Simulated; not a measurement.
# HSE06/STO-3G run of AlCl (aluminium monochloride)

What is the electronic atomisation energy of AlCl (aluminium monochloride) at HSE06/STO-3G? 

The calculation is run with an electronic-structure code.

32 further runs of the same task are left out: 32 set aside as unsound or not needed.

## Step 1: The system as given

The species is AlCl (2 atoms), meant as a singlet with charge 0. As SMILES, `[Al][Cl]`. The bond length is the measured one.

Bond lengths: Al1–Cl2 2.130 Å.

## Step 2: The energy at HSE06/STO-3G

molecule.yaml

```yaml
crystal:
  periodic: [false, false, false]
  atoms:
    - {symbol: Al, position_ang: [0.000000, 0.000000, 0.000000]}
    - {symbol: Cl, position_ang: [0.000000, 0.000000, 2.130113]}
basis:
  gaussian:
    orbitals: STO-3G
total_charge: 0
hamiltonian:
  xc: hse06
accuracy: high
```

Run with:

```sh
dft run molecule.yaml --threads 1 --pin off --max-ram 2610MiB --events-out events.jsonl --progress --plain --runs-dir runs
```

The log of the run:

```text
Warning: RAYON_NUM_THREADS=1 ignored (pool sized by the plan → 1); use --threads N
Functional definition: HSE06
  name "HSE06"
  parameter a = 0.25
  parameter omega = 0.11/bohr
  exchange = pbe_x - a*pbe_x_sr(omega) + a*exact_x_sr(omega)
  correlation = pbe_c
296 factors; integrals over basis functions are off by at most 4.8e-9 eV
51 factors; integrals over basis functions are off by at most 1.6e-9 eV
mean field evaluation 1: about -18896.6911 eV, gradient 1.3e1 eV
mean field evaluation 2: about -18896.8345 eV, gradient 1.3e1 eV
mean field evaluation 4: about -18897.6877 eV, gradient 5.9e-2 eV
mean field evaluation 8: about -18897.6899 eV, gradient 8.3e-4 eV
mean field -18897.68989114 eV, -694.4772941851 hartree, gradient 1.2e-8 eV, S^2 0.000000; 0 other end points of the search recorded, 0 dependent functions left out
reference -18897.68989265 eV, -694.4772942408 hartree; 15, 15 occupied and 3, 3 virtual orbitals, 296 factors
Total energy: -18897.68989265 eV, -694.4772942408 hartree
```

Wall time 1.4 s (1 thread of Arm Neoverse N1, shared host).

## Step 3: The Al atom at the same level

input.yaml

```yaml
basis:
  gaussian:
    orbitals: STO-3G
crystal:
  periodic: [false, false, false]
  atoms:
    - symbol: Al
      position_ang: [0.000000, 0.000000, 0.000000]
magnetization:
  spin_polarized: true
  initial_magnetization: 1
hamiltonian:
  xc: hse06
accuracy: high
```

Run the same way, it converges to -239.20137 Eh (log not shown).

## Step 4: The Cl atom at the same level

in.yaml

```yaml
crystal:
  periodic: [false, false, false]
  atoms:
    - {symbol: Cl, position_ang: [0.000000, 0.000000, 0.000000]}
basis:
  gaussian: {orbitals: STO-3G}
magnetization: {spin_polarized: true, initial_magnetization: 1}
hamiltonian: {xc: hse06}
accuracy: high
```

Run the same way, it converges to -454.98149 Eh (log not shown).

## Step 5: Summary of results

At HSE06/STO-3G:

| quantity | value |
| --- | --- |
| molecule: total energy | -694.47729 Eh |
| Al atom: total energy | -239.20137 Eh |
| Al atom: ⟨S²⟩ | 0.750 |
| Cl atom: total energy | -454.98149 Eh |
| Cl atom: ⟨S²⟩ | 0.750 |
| electronic atomisation energy | 8.012 eV |

**Reading.** Taking the molecule apart into free atoms costs 8.01 eV (185 kcal/mol), before zero-point energy and without spin-orbit coupling. In a minimal basis such a difference can be off by several eV, whatever the method.
